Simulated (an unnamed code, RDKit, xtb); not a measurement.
# Isomers of C5H9OS+, a sample narrowed down, part 2 of 2

Which of a sample of isomers of C5H9OS+ (charge +1) is the most stable in the gas at 298.15 K, and what are its properties? The sample is small against all isomers, and the most stable one of this formula need not be in it.

xtb, the unnamed code and PySCF; isolated molecules. Earlier steps stand in the parts before.

### 10 c405d at MP2/def2-TZVPP

Contents of input.yaml:

```yaml
basis:
  gaussian: {orbitals: def2-TZVPP}
crystal:
  periodic: [false, false, false]
  atoms:
    - {symbol: C, position_ang: [-0.052746, 2.828512, -0.056499]}
    - {symbol: C, position_ang: [0.563837, -0.055484, -0.021725]}
    - {symbol: C, position_ang: [-0.403344, -0.148149, 1.138374]}
    - {symbol: C, position_ang: [2.066084, 0.133230, 0.297729]}
    - {symbol: C, position_ang: [2.411280, 1.242213, -0.645245]}
    - {symbol: O, position_ang: [3.314419, 1.866445, -1.044801]}
    - {symbol: S, position_ang: [0.395029, 1.445751, -1.154000]}
    - {symbol: H, position_ang: [0.570927, 2.869903, 0.855473]}
    - {symbol: H, position_ang: [0.089705, 3.744300, -0.662805]}
    - {symbol: H, position_ang: [-1.124889, 2.722892, 0.197791]}
    - {symbol: H, position_ang: [0.414077, -0.894155, -0.732398]}
    - {symbol: H, position_ang: [-0.184895, -1.076451, 1.705841]}
    - {symbol: H, position_ang: [-1.452743, -0.214845, 0.792686]}
    - {symbol: H, position_ang: [-0.304806, 0.701586, 1.842345]}
    - {symbol: H, position_ang: [2.721957, -0.752021, 0.146968]}
    - {symbol: H, position_ang: [2.254244, 0.493221, 1.335537]}
correlation: {method: mp2, frozen_orbitals: {C: 1, S: 5, O: 1, H: 0}}
total_charge: 1
```

Run with:

```console
$ dft run input.yaml --threads 4 --pin off --max-ram 7830MiB --events-out events.jsonl --progress --plain --runs-dir runs
```

Log:

```text
Warning: RAYON_NUM_THREADS=4 ignored (pool sized by the plan → 4); use --threads N
Functional definition: HF
  name "HF"
  exchange = exact_x
  correlation = 0
2097 factors; integrals over basis functions are off by at most 1.1e-3 eV
mean field evaluation 1: about -18137.4454 eV, gradient 5.4e1 eV
mean field evaluation 2: about -18137.8785 eV, gradient 5.4e1 eV
mean field evaluation 4: about -18144.5635 eV, gradient 7.9e0 eV
mean field evaluation 8: about -18144.7509 eV, gradient 7.9e-1 eV
mean field evaluation 16: about -18144.7556 eV, gradient 2.8e-6 eV
mean field -18144.75564568 eV, -666.8074710217 hartree, gradient 2.8e-6 eV, S^2 0.000000; 0 other end points of the search recorded, 0 dependent functions left out
11 core orbitals not correlated: weight in the atoms' cores, before any rotation towards them, 1.000 or more for the frozen orbitals, at most 0.000 for the correlated occupied ones
reference -18144.75564568 eV, -666.8074710217 hartree; 20, 20 occupied and 323, 323 virtual orbitals, 2097 factors
second order -33.89017141 eV of doubles, -0.00000000 eV of singles
Total energy: -18178.64581709 eV, -668.0529118494 hartree
```

Wall time 9.3 s (4 threads of Arm Neoverse V2, shared host); peak memory 1.3 GiB.

### 11 c773d at CCSD(T)/def2-SVP

Contents of input.yaml:

```yaml
basis:
  gaussian: {orbitals: def2-SVP}
crystal:
  periodic: [false, false, false]
  atoms:
    - {symbol: C, position_ang: [-1.814348, 0.574349, 3.194942]}
    - {symbol: C, position_ang: [0.303146, -0.089632, 1.408976]}
    - {symbol: C, position_ang: [0.306878, -0.441156, -0.088109]}
    - {symbol: C, position_ang: [-1.102165, -0.082690, -0.645197]}
    - {symbol: C, position_ang: [-1.501483, -0.719055, -1.821826]}
    - {symbol: O, position_ang: [-1.871361, -1.279169, -2.750173]}
    - {symbol: S, position_ang: [-1.182104, -0.817920, 2.208164]}
    - {symbol: H, position_ang: [-2.751235, 0.216270, 3.662509]}
    - {symbol: H, position_ang: [-1.089891, 0.827116, 3.992662]}
    - {symbol: H, position_ang: [-2.028075, 1.460277, 2.566934]}
    - {symbol: H, position_ang: [0.281839, 1.007652, 1.565768]}
    - {symbol: H, position_ang: [1.217736, -0.490638, 1.888338]}
    - {symbol: H, position_ang: [0.490904, -1.525538, -0.227732]}
    - {symbol: H, position_ang: [1.103399, 0.109452, -0.625684]}
    - {symbol: H, position_ang: [-1.274541, 1.011312, -0.771291]}
    - {symbol: H, position_ang: [-1.789678, -0.433350, 0.256255]}
total_charge: 1
correlation: {method: ccsd_t, frozen_orbitals: {C: 1, S: 5, O: 1, H: 0}}
magnetization: {spin_polarized: false}
```

Run with:

```console
$ dft run input.yaml --threads 4 --pin off --max-ram 7830MiB --events-out events.jsonl --progress --plain --runs-dir runs
```

Log, shortened:

```text
Warning: RAYON_NUM_THREADS=4 ignored (pool sized by the plan → 4); use --threads N
Functional definition: HF
  name "HF"
[...]
1491 factors; integrals over basis functions are off by at most 1.2e-3 eV
[...]
mean field -18132.28445730 eV, -666.3491633018 hartree, gradient 1.2e-6 eV, S^2 0.000000; 0 other end points of the search recorded, 0 dependent functions left out
11 core orbitals not correlated: weight in the atoms' cores, before any rotation towards them, 1.000 or more for the frozen orbitals, at most 0.000 for the correlated occupied ones
reference -18132.28445730 eV, -666.3491633018 hartree; 20, 20 occupied and 116, 116 virtual orbitals, 1491 factors
second order -27.46862519 eV of doubles, -0.00000000 eV of singles
cycle   1  -28.04523944 eV  change   -5.8e-1 eV  update   1.5e-1
[...]
cycle  12  -29.10106525 eV  change    4.4e-6 eV  update   9.7e-6
perturbative correction -1.07902363 eV, -0.0396533870 hartree
Total energy: -18162.46454618 eV, -667.4582611114 hartree
```

Wall time 31 s (4 threads of Arm Neoverse V2, shared host); peak memory 1.3 GiB.

### 12 Putting it together

Energies in kcal/mol from c405d; G adds the thermal terms to the CCSD(T)/def2-SVP + MP2/def2-TZVPP - MP2/def2-SVP energy. The columns left of the relaxed level are at the tight-binding geometries.

```csv
label,SMILES,spin,GFN2-xTB,HF/STO-3G,r2SCAN-D4/def2-SVP,PBE-D3(BJ)/def2-SVP,HF/def2-SVP,MP2/def2-SVP,CCSD(T)/def2-SVP + MP2/def2-TZVPP - MP2/def2-SVP,G,share at equilibrium,T1
c405d,C[C@@H]1CC(=O)[S@+]1C,singlet,0.0,0.0,0.0,0.0,0.0,0.0,0.0,0.0,100.0 %,0.014
c405a,CS[C@H](C)CC#[O+],singlet,16.9,28.2,11.4,12.7,2.0,6.8,9.5,7.4,< 0.1 %,0.015
c773d,CSCCCC#[O+],singlet,12.7,30.7,7.8,8.4,5.1,7.5,10.4,8.6,< 0.1 %,0.015
```

Lowest found: c405d, `C[C@@H]1CC(=O)[S@+]1C`, a singlet. Bond lengths: C2–C3 1.513 Å, C2–C4 1.547 Å, C4–C5 1.496 Å, C5–O6 1.168 Å, C1–S7 1.821 Å, C2–S7 1.888 Å, C5–S7 2.089 Å, C1–H8 1.106 Å, C1–H9 1.108 Å, C1–H10 1.107 Å, C2–H11 1.109 Å, C3–H12 1.110 Å, C3–H13 1.107 Å, C3–H14 1.108 Å, C4–H15 1.112 Å, C4–H16 1.114 Å. Some angles: C3–C2–C4 118.0°, C3–C2–S7 116.8°, C4–C2–S7 96.5°, C2–C4–C5 100.6°, C4–C5–O6 142.2°, C4–C5–S7 90.2°, O6–C5–S7 127.6°, C1–S7–C2 105.3°, C1–S7–C5 99.5°, C2–S7–C5 72.0°.

```xyz
16

C    -0.0527    2.8285   -0.0565
C     0.5638   -0.0555   -0.0217
C    -0.4033   -0.1481    1.1384
C     2.0661    0.1332    0.2977
C     2.4113    1.2422   -0.6452
O     3.3144    1.8664   -1.0448
S     0.3950    1.4458   -1.1540
H     0.5709    2.8699    0.8555
H     0.0897    3.7443   -0.6628
H    -1.1249    2.7229    0.1978
H     0.4141   -0.8942   -0.7324
H    -0.1849   -1.0765    1.7058
H    -1.4527   -0.2148    0.7927
H    -0.3048    0.7016    1.8423
H     2.7220   -0.7520    0.1470
H     2.2542    0.4932    1.3355
```

### 13 Outcome

This closing draws on all 2 parts.

```
                                 quantity                                                                     value
                   lowest structure found                                            C[C@@H]1CC(=O)[S@+]1C, singlet
                            next finalist                      CS[C@H](C)CC#[O+], singlet, 7.4 kcal/mol higher in G
share at equilibrium, among the finalists                                                                   100.0 %
                                   funnel  22 starts, 19 minima at GFN2-xTB, 13 screening runs, 6 relaxed, 3 ranked
```

`C[C@@H]1CC(=O)[S@+]1C` comes out lowest. The margin of 7.4 kcal/mol over the next finalist is beyond the usual error of the last level; it says nothing of structures that weren't ranked. GFN2-xTB, HF/STO-3G, r2SCAN-D4/def2-SVP, PBE-D3(BJ)/def2-SVP, HF/def2-SVP and MP2/def2-SVP already put its bonding pattern lowest among the structures in one piece. 3 minima inside the window were never screened. Lowest found is not proven lowest: the search is finite, and each finalist counts with one conformer. Only 6 drawn patterns were tried, so whole families of isomers are missing, and the result ranks this sample alone.
